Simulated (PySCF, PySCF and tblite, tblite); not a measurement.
# C4H11As: a path driven as rotation about a bond, and NMR exchange

How fast is rotation about a bond in C4H11As (`CC[As](C)C`), and when do the exchanging lines merge?

Computed with tblite 0.8.0 (tight binding) and PySCF 2.14.0 (DFT, with response routines of our own); each step states its level. Atoms count from 0 throughout.

### Step 1. The molecule as given

16 atoms, charge 0, multiplicity 1; geometry from: force field or distance geometry start.

Bonds of the start (Å): As2–C3 1.97, As2–C4 1.98, C0–C1 1.54, C0–H5 1.11, C0–H6 1.11, C0–H7 1.12, C1–As2 1.98, C1–H8 1.10, C1–H9 1.10, C3–H10 1.10, C3–H11 1.12, C3–H12 1.12, C4–H13 1.12, C4–H14 1.12, C4–H15 1.11.

### Step 2. GFN2-xTB relaxation, start minimum

Job settings and geometry (Å):

```
{"job": {"xc": "GFN2-xTB", "basis": "xTB", "kind": "relax"}, "charge": 0, "multiplicity": 1}
C      2.241300    -0.254900     0.090200
C      0.985900     0.512400    -0.359500
As    -0.424600     0.351100     1.020700
C     -1.034400    -1.425100     0.416400
C     -1.768200     1.302300    -0.079200
H      1.999700    -1.334000     0.192100
H      3.035200    -0.124500    -0.670400
H      2.600900     0.146300     1.068600
H      0.642600     0.109300    -1.324300
H      1.241800     1.580000    -0.472000
H     -1.117400    -1.478100    -0.682400
H     -2.029900    -1.653100     0.871900
H     -0.313600    -2.196500     0.779200
H     -1.765500     0.910100    -1.126900
H     -1.524500     2.394300    -0.105700
H     -2.777100     1.169300     0.370100
```

The run is started by

```console
OMP_NUM_THREADS=1 python ens_run.py task.json out
```

One launch serves the whole session.

The log of the run:

```text
step      E/eV     max force
  0    -449.40353    0.922
  1    -449.48699    0.543
  2    -449.52373    0.212
  3    -449.52772    0.169
  4    -449.53217    0.131
  5    -449.53402    0.163
  6    -449.53822    0.153
  7    -449.53996    0.122
  8    -449.54114    0.108
  9    -449.54188    0.117
 10    -449.54262    0.080
 11    -449.54325    0.081
 12    -449.54384    0.068
 13    -449.54448    0.102
 14    -449.54519    0.108
 15    -449.54579    0.068
 16    -449.54614    0.050
 17    -449.54631    0.033
 18    -449.54643    0.043
 19    -449.54653    0.034
 20    -449.54659    0.022
 21    -449.54662    0.011
 22    -449.54664    0.011
 23    -449.54666    0.015
 24    -449.54668    0.016
 25    -449.54670    0.011
 26    -449.54672    0.011
 27    -449.54674    0.011
 28    -449.54676    0.015
 29    -449.54678    0.015
 30    -449.54680    0.011
 31    -449.54681    0.012
 32    -449.54683    0.011
 33    -449.54685    0.015
 34    -449.54686    0.014
 35    -449.54688    0.008
 36    -449.54689    0.009
 37    -449.54689    0.007
 38    -449.54690    0.008
 39    -449.54691    0.007
 40    -449.54692    0.008
 41    -449.54692    0.007
 42    -449.54693    0.008
 43    -449.54694    0.009
 44    -449.54696    0.013
 45    -449.54698    0.015
 46    -449.54699    0.010
 47    -449.54700    0.007
 48    -449.54700    0.006
 49    -449.54701    0.009
 50    -449.54702    0.010
 51    -449.54703    0.006
 52    -449.54703    0.003
 53    -449.54703    0.004
 54    -449.54703    0.005
 55    -449.54704    0.004
 56    -449.54704    0.003
 57    -449.54704    0.003
 58    -449.54704    0.005
 59    -449.54704    0.008
 60    -449.54705    0.010
 61    -449.54706    0.009
 62    -449.54707    0.007
 63    -449.54708    0.008
 64    -449.54709    0.012
 65    -449.54710    0.011
 66    -449.54710    0.006
 67    -449.54711    0.006
 68    -449.54711    0.007
 69    -449.54712    0.010
 70    -449.54713    0.009
 71    -449.54713    0.004
 72    -449.54713    0.003
```

The energy fell by 0.144 eV, and the atoms moved 0.06 Å (root mean square).

### Step 3. Relaxed scan, rotation

Job settings and geometry (Å):

```
{"job": {"xc": "GFN2-xTB", "basis": "xTB", "coordinate": [["t", [0, 1, 2, 3], 0.16666666666666666], ["t", [0, 1, 2, 4], 0.16666666666666666], ["t", [8, 1, 2, 3], 0.16666666666666666], ["t", [8, 1, 2, 4], 0.16666666666666666], ["t", [9, 1, 2, 3], 0.16666666666666666], ["t", [9, 1, 2, 4], 0.16666666666666666]], "kind": "drive"}, "charge": 0, "multiplicity": 1}
C      2.266197    -0.253009     0.066884
C      1.020191     0.520032    -0.343527
As    -0.458292     0.347833     0.977143
C     -1.048874    -1.462733     0.452083
C     -1.795215     1.327085    -0.097259
H      2.048979    -1.318010     0.142822
H      3.067684    -0.120077    -0.659787
H      2.622159     0.090035     1.038463
H      0.669105     0.175861    -1.320607
H      1.265894     1.581599    -0.440445
H     -1.101470    -1.552568    -0.632103
H     -2.035165    -1.665204     0.868332
H     -0.363792    -2.217567     0.834997
H     -1.806291     0.967321    -1.125142
H     -1.569817     2.392685    -0.102594
H     -2.788893     1.195662     0.329331
```

The log of the run:

```text
point  coordinate     E/eV
  0    -20.300     -449.53537
  1    -35.300     -449.51396
  2    -50.400     -449.49675
  3    -65.600     -449.49457
  4    -80.700     -449.50928
  5    -95.700     -449.53122
  6   -110.500     -449.54394
  7   -125.400     -449.54193
```

The highest point is number 3, 0.9 kcal/mol above the first.

### Step 4. Nudged elastic band, leg 1

Changed since step 3:

```diff
@@ -1,2 +1,2 @@
-{"job": {"xc": "GFN2-xTB", "basis": "xTB", "coordinate": [["t", [0, 1, 2, 3], 0.16666666666666666], ["t", [0, 1, 2, 4], 0.16666666666666666], ["t", [8, 1, 2, 3], 0.16666666666666666], ["t", [8, 1, 2, 4], 0.16666666666666666], ["t", [9, 1, 2, 3], 0.16666666666666666], ["t", [9, 1, 2, 4], 0.16666666666666666]], "kind": "drive"}, "charge": 0, "multiplicity": 1}
+{"job": {"xc": "GFN2-xTB", "basis": "xTB", "kind": "neb"}, "charge": 0, "multiplicity": 1}
 C      2.266197    -0.253009     0.066884
```

The log of the run:

```text
image   E - E0 / eV
  0       0.0000
  1       0.0182
  2       0.0465
  3       0.0562
  4       0.0379
  5       0.0122
  6      -0.0001
```

The highest point is number 3, 1.3 kcal/mol above the first.

### Step 5. Saddle search, leg 1

Job settings and geometry (Å):

```
{"job": {"xc": "GFN2-xTB", "basis": "xTB", "kind": "saddle"}, "charge": 0, "multiplicity": 1}
C      2.414336     0.165317     0.162883
C      1.026316     0.020007    -0.449915
As    -0.410044    -0.019628     0.942890
C     -1.408116    -1.546112     0.186840
C     -1.563204     1.384619     0.162320
H      2.662596    -0.714167     0.756573
H      3.174701     0.283402    -0.609431
H      2.446971     1.036225     0.817387
H      0.978142    -0.903314    -1.031618
H      0.840103     0.852405    -1.132753
H     -1.575752    -1.403389    -0.879787
H     -2.371585    -1.651800     0.683187
H     -0.849956    -2.469407     0.336883
H     -1.690338     1.234579    -0.908878
H     -1.129241     2.369967     0.328962
H     -2.544929     1.361296     0.634459
```

The log of the run:

```text
step      E/eV     max force
  0    -449.49089   0.0303
  1    -449.49384   0.0941
  2    -449.49321   0.0279
  3    -449.49418   0.0531
  4    -449.49428   0.0086
  5    -449.49429   0.0020
lowest wavenumbers (cm-1): -63.9 158.0 170.0 176.1 182.0 224.9
```

Point group Cs; 1 imaginary mode, 64i cm⁻¹, carried by C0, C1, H7, H5. Steps downhill from it reached both ends.

### Step 6. Shieldings, start: BP86/pcSseg-1 in dichloromethane

Job settings and geometry (Å):

```
{"job": {"kind": "nmr", "xc": "BP86", "basis": "pcSseg-1", "solvent": "dichloromethane", "pop": false}, "charge": 0, "multiplicity": 1}
C      2.266197    -0.253009     0.066884
C      1.020191     0.520032    -0.343527
As    -0.458292     0.347833     0.977143
C     -1.048874    -1.462733     0.452083
C     -1.795215     1.327085    -0.097259
H      2.048979    -1.318010     0.142822
H      3.067684    -0.120077    -0.659787
H      2.622159     0.090035     1.038463
H      0.669105     0.175861    -1.320607
H      1.265894     1.581599    -0.440445
H     -1.101470    -1.552568    -0.632103
H     -2.035165    -1.665204     0.868332
H     -0.363792    -2.217567     0.834997
H     -1.806291     0.967321    -1.125142
H     -1.569817     2.392685    -0.102594
H     -2.788893     1.195662     0.329331
```

The log of the run:

```text
coarse grid: 55248 points
cycle   1  E = -2394.8043624723  dE = -7.654e-01  |g| = 1.085e+00  |ddm| = 3.551e+00
cycle   2  E = -2394.5723003328  dE =  2.321e-01  |g| = 1.381e+00  |ddm| = 1.601e+00
cycle   3  E = -2394.9376237495  dE = -3.653e-01  |g| = 2.280e-01  |ddm| = 1.280e+00
cycle   4  E = -2394.9512367944  dE = -1.361e-02  |g| = 5.388e-02  |ddm| = 2.934e-01
cycle   5  E = -2394.9518363257  dE = -5.995e-04  |g| = 2.132e-02  |ddm| = 5.816e-02
cycle   6  E = -2394.9519468200  dE = -1.105e-04  |g| = 3.805e-03  |ddm| = 1.985e-02
cycle   7  E = -2394.9519498735  dE = -3.054e-06  |g| = 1.726e-03  |ddm| = 4.552e-03
final grid: 117000 points
cycle   8  E = -2394.9519422931  dE =  1.271e-06  |g| = 2.984e-03  |ddm| = 4.599e-03
cycle   9  E = -2394.9519368047  dE =  5.488e-06  |g| = 5.354e-03  |ddm| = 7.293e-03
cycle  10  E = -2394.9519444763  dE = -7.672e-06  |g| = 3.666e-04  |ddm| = 4.820e-03
cycle  11  E = -2394.9519445080  dE = -3.179e-08  |g| = 3.295e-05  |ddm| = 2.861e-04
cycle  12  E = -2394.9519445083  dE = -2.428e-10  |g| = 4.396e-06  |ddm| = 3.183e-05
converged SCF energy = -2394.9519445083

GIAO shielding tensors (ppm)
atom      isotropic    diamagn.    paramagn.     s11        s22        s33       span
  0 C      168.500     246.844     -78.345    156.036    165.606    183.857     27.821
  1 C      147.127     250.232    -103.104    128.767    143.036    169.579     40.812
  2 As    1354.808    2875.097   -1520.289   1299.684   1334.494   1430.245    130.561
  3 C      166.857     250.583     -83.726    150.688    160.474    189.408     38.720
  4 C      166.201     249.866     -83.665    155.072    156.325    187.208     32.136
  5 H       30.520      30.913      -0.393     25.164     30.579     35.817     10.653
  6 H       30.190      28.231       1.959     25.177     27.192     38.201     13.024
  7 H       30.538      29.700       0.838     25.915     28.894     36.805     10.890
  8 H       30.310      33.379      -3.069     25.762     30.148     35.020      9.258
  9 H       29.878      31.962      -2.084     24.441     29.303     35.889     11.448
 10 H       30.996      32.247      -1.251     26.935     28.484     37.569     10.633
 11 H       30.613      30.110       0.503     25.855     27.462     38.522     12.667
 12 H       30.370      30.864      -0.494     25.309     27.867     37.934     12.625
 13 H       30.804      31.882      -1.077     26.385     28.803     37.225     10.840
 14 H       30.629      30.255       0.374     25.782     27.438     38.667     12.885
 15 H       30.657      29.719       0.938     25.766     27.437     38.768     13.002
```

Run time: 17 s. Hardware: 1 thread of Intel Xeon at 2.80GHz, shared host; peak memory 0.71 GiB.

This run: HOMO -5.57 eV, LUMO 0.20 eV; dipole 1.41 D.

### Step 7. Shieldings, saddle of leg 1: BP86/pcSseg-1 in dichloromethane

Job settings and geometry (Å):

```
{"job": {"kind": "nmr", "xc": "BP86", "basis": "pcSseg-1", "solvent": "dichloromethane", "pop": false}, "charge": 0, "multiplicity": 1}
C      2.414448     0.152844     0.167941
C      1.023894     0.054947    -0.448904
As    -0.412596    -0.018517     0.942146
C     -1.397979    -1.554767     0.185395
C     -1.573272     1.375414     0.158735
H      2.610537    -0.712075     0.801519
H      3.184178     0.197250    -0.602656
H      2.493450     1.047308     0.785837
H      0.962000    -0.840768    -1.071283
H      0.848649     0.918348    -1.094924
H     -1.572347    -1.414363    -0.880435
H     -2.359183    -1.667895     0.685436
H     -0.831321    -2.473552     0.330901
H     -1.731652     1.193644    -0.903355
H     -1.118474     2.357295     0.283399
H     -2.540332     1.384887     0.660250
```

The log of the run:

```text
coarse grid: 55248 points
cycle   1  E = -2394.8019137709  dE = -7.710e-01  |g| = 1.086e+00  |ddm| = 3.563e+00
cycle   2  E = -2394.5709958263  dE =  2.309e-01  |g| = 1.379e+00  |ddm| = 1.608e+00
cycle   3  E = -2394.9357406008  dE = -3.647e-01  |g| = 2.258e-01  |ddm| = 1.290e+00
cycle   4  E = -2394.9490875452  dE = -1.335e-02  |g| = 5.345e-02  |ddm| = 3.031e-01
cycle   5  E = -2394.9497064895  dE = -6.189e-04  |g| = 2.094e-02  |ddm| = 6.032e-02
cycle   6  E = -2394.9498100408  dE = -1.036e-04  |g| = 3.788e-03  |ddm| = 1.871e-02
cycle   7  E = -2394.9498130346  dE = -2.994e-06  |g| = 1.785e-03  |ddm| = 4.693e-03
final grid: 117000 points
cycle   8  E = -2394.9497044001  dE =  1.401e-06  |g| = 3.023e-03  |ddm| = 5.432e-03
cycle   9  E = -2394.9496986441  dE =  5.756e-06  |g| = 5.496e-03  |ddm| = 7.511e-03
cycle  10  E = -2394.9497068248  dE = -8.181e-06  |g| = 3.610e-04  |ddm| = 5.000e-03
cycle  11  E = -2394.9497068542  dE = -2.941e-08  |g| = 3.466e-05  |ddm| = 2.718e-04
cycle  12  E = -2394.9497068545  dE = -2.683e-10  |g| = 5.247e-06  |ddm| = 3.307e-05
converged SCF energy = -2394.9497068545

GIAO shielding tensors (ppm)
atom      isotropic    diamagn.    paramagn.     s11        s22        s33       span
  0 C      165.248     246.254     -81.007    150.650    162.855    182.238     31.588
  1 C      148.586     249.828    -101.242    129.992    139.481    176.284     46.292
  2 As    1350.921    2875.021   -1524.101   1266.710   1344.812   1441.240    174.530
  3 C      164.971     250.194     -85.223    150.283    159.349    185.283     35.000
  4 C      164.940     250.205     -85.265    150.203    159.328    185.288     35.085
  5 H       30.496      29.921       0.575     25.950     29.224     36.314     10.363
  6 H       30.265      28.137       2.128     25.156     27.319     38.320     13.165
  7 H       30.499      29.936       0.563     25.938     29.258     36.300     10.362
  8 H       30.107      33.070      -2.963     24.729     30.761     34.832     10.103
  9 H       30.109      33.084      -2.976     24.740     30.761     34.825     10.086
 10 H       30.666      31.993      -1.326     26.329     28.574     37.096     10.767
 11 H       30.709      29.889       0.821     25.751     27.483     38.894     13.143
 12 H       30.539      30.711      -0.172     25.754     27.670     38.194     12.440
 13 H       30.667      31.993      -1.326     26.336     28.570     37.096     10.759
 14 H       30.537      30.721      -0.184     25.751     27.676     38.182     12.431
 15 H       30.705      29.889       0.816     25.748     27.474     38.894     13.146
```

It took 24 s on 1 thread of Intel Xeon at 2.80GHz, shared host; peak memory 0.74 GiB.

This run: HOMO -5.56 eV, LUMO 0.23 eV; dipole 1.42 D.

Orbitals, density, ELF and potential are computed afterwards from the orbital file.

Frontier orbitals at BP86/pcSseg-1, with the share of their density that lies nearest to each atom:

```
orbital  energy (eV)                          lies on
   HOMO        -5.56                 As2 62 %; C1 8 %
   LUMO         0.23  As2 43 %; C3, C4 about 8 % each
```

ELF in a plane through or near 5 of the atoms.

Values, 10 rows by 14 columns:
```
0.00 0.00 0.00 0.00 0.00 0.00 0.00 0.00 0.00 0.00 0.00 0.00 0.00 0.00
0.00 0.00 0.00 0.00 0.00 0.00 0.00 0.00 0.03 0.01 0.00 0.00 0.00 0.00
0.00 0.00 0.00 0.00 0.00 0.00 0.01 0.94 1.00 0.45 0.12 0.01 0.00 0.00
0.00 0.00 0.01 0.22 0.40 0.01 0.01 0.29 0.86 0.64 0.98 0.53 0.00 0.00
0.00 0.00 0.08 0.48 0.82 0.26 0.42 0.40 0.88 0.59 0.74 0.14 0.00 0.00
0.00 0.00 0.34 0.69 0.14 0.77 0.85 0.21 0.34 0.18 0.03 0.00 0.00 0.00
0.00 0.00 0.02 0.44 0.76 0.03 0.06 0.18 0.52 0.40 0.99 0.61 0.00 0.00
0.00 0.00 0.00 0.01 0.01 0.00 0.01 0.85 1.00 0.54 0.65 0.11 0.00 0.00
0.00 0.00 0.00 0.00 0.00 0.00 0.00 0.43 0.95 0.18 0.01 0.00 0.00 0.00
0.00 0.00 0.00 0.00 0.00 0.00 0.00 0.00 0.00 0.00 0.00 0.00 0.00 0.00
```
The map spans 11.6 Å across and 10.0 Å up, centred on the molecule. Atoms in the plane (x, y in Å): C0 (-2.4, 0.0), C3 (1.5, -1.5), C4 (1.5, 1.5), H12 (1.0, -2.4), H14 (1.0, 2.4).

On the surface of density 0.002 e/bohr³ the electrostatic potential runs from -1.18 V near As2 to 0.67 V near H13.

### Step 8. Barriers, rates and exchange

Job settings and geometry (Å):

```
{"job": {"smiles": "CC[As](C)C", "charge": 0, "mult": 1, "motion": "rotation", "what": "single bond", "atoms": [1, 2], "drives": [{"terms": [["t", [0, 1, 2, 3], 0.16666666666666666], ["t", [0, 1, 2, 4], 0.16666666666666666], ["t", [8, 1, 2, 3], 0.16666666666666666], ["t", [8, 1, 2, 4], 0.16666666666666666], ["t", [9, 1, 2, 3], 0.16666666666666666], ["t", [9, 1, 2, 4], 0.16666666666666666]], "by": -120, "n": 8}], "study": "path", "level": {"kind": "nmr", "xc": "BP86", "basis": "pcSseg-1", "solvent": "dichloromethane"}, "fields": [90, 270, 800], "first": 4, "seed": 913, "kind": "path"}, "charge": 0, "multiplicity": 1}
C      2.266197    -0.253009     0.066884
C      1.020191     0.520032    -0.343527
As    -0.458292     0.347833     0.977143
C     -1.048874    -1.462733     0.452083
C     -1.795215     1.327085    -0.097259
H      2.048979    -1.318010     0.142822
H      3.067684    -0.120077    -0.659787
H      2.622159     0.090035     1.038463
H      0.669105     0.175861    -1.320607
H      1.265894     1.581599    -0.440445
H     -1.101470    -1.552568    -0.632103
H     -2.035165    -1.665204     0.868332
H     -0.363792    -2.217567     0.834997
H     -1.806291     0.967321    -1.125142
H     -1.569817     2.392685    -0.102594
H     -2.788893     1.195662     0.329331
```

The log of the run:

```text
stationary points (kcal/mol above the start)
  n  kind          group   xTB      DFT    lowest mode
  0  minimum      C1       0.00     0.00      58.7
  1  saddle       Cs       1.22     1.69     -63.9
  2  minimum      C1      -0.00     0.00      58.7

GFN2-xTB energies: T/K, barrier G, reaction G (kcal/mol), k forward, k back (1/s)
 150.00     1.45     0.00   2.42e+10   2.44e+10
 200.00     1.57     0.00   8.02e+10   8.07e+10
 250.00     1.70     0.00   1.69e+11    1.7e+11
 298.15     1.84     0.00   2.78e+11   2.79e+11
 350.00     1.99     0.00   4.14e+11   4.15e+11
 400.00     2.15     0.00   5.57e+11   5.58e+11
 500.00     2.48     0.00   8.58e+11   8.59e+11

BP86/pcSseg-1 + D3(BJ), IEF-PCM dichloromethane energies: T/K, barrier G, reaction G (kcal/mol), k forward, k back (1/s)
 150.00     1.92     0.00   5.01e+09   5.08e+09
 200.00     2.04     0.00   2.46e+10   2.49e+10
 250.00     2.17     0.00   6.57e+10   6.62e+10
 298.15     2.31     0.00   1.26e+11   1.27e+11
 350.00     2.46     0.00   2.11e+11   2.12e+11
 400.00     2.62     0.00   3.08e+11   3.09e+11
 500.00     2.95     0.00   5.35e+11   5.36e+11
```

Barriers by level (kcal/mol; entropies in cal/(mol K)). Zero-point and thermal terms come from xTB in every row. ΔG‡ leaves symmetry out; the rate counts one path; effective ΔG‡, where given, is the barrier that would give that rate by Eyring's equation alone:

```csv
level,ΔE‡,with zero-point,ΔH‡,ΔS‡,ΔG‡ (298 K),ΔE of reaction,k at 298 K (1/s),effective ΔG‡
GFN2-xTB,1.22,1.22,0.66,-4.0,1.84,0.00,2.8e+11,1.84
"BP86/pcSseg-1 + D3(BJ), IEF-PCM dichloromethane",1.69,1.69,1.13,-4.0,2.31,0.00,1.3e+11,2.31
```

Sites that the driver pairs across this motion, and where their lines would merge (no couplings; faster rotations, inversion at nitrogen or exchange between molecules can average them sooner):

| nucleus | sites: shielding (ppm) | proton frequency (MHz) | spread (Hz) | coalescence (K) | lines at 298 K |
| --- | --- | --- | --- | --- | --- |
| ¹H | H8: 30.31; H9: 29.88 | 90 | 39 | below 40 | 1 |
| ¹H | H8: 30.31; H9: 29.88 | 270 | 117 | below 40 | 1 |
| ¹H | H8: 30.31; H9: 29.88 | 800 | 346 | 42 | 1 |
| ¹³C | C3: 166.9; C4: 166.2 | 90 | 15 | below 40 | 1 |
| ¹³C | C3: 166.9; C4: 166.2 | 270 | 44 | below 40 | 1 |
| ¹³C | C3: 166.9; C4: 166.2 | 800 | 132 | below 40 | 1 |
| ¹H | H10, H11, H12: 30.66; H13, H14, H15: 30.70 | 90 | 3 | below 40 | 1 |
| ¹H | H10, H11, H12: 30.66; H13, H14, H15: 30.70 | 270 | 10 | below 40 | 1 |
| ¹H | H10, H11, H12: 30.66; H13, H14, H15: 30.70 | 800 | 30 | below 40 | 1 |

(Part 1 of 2 ends here.)
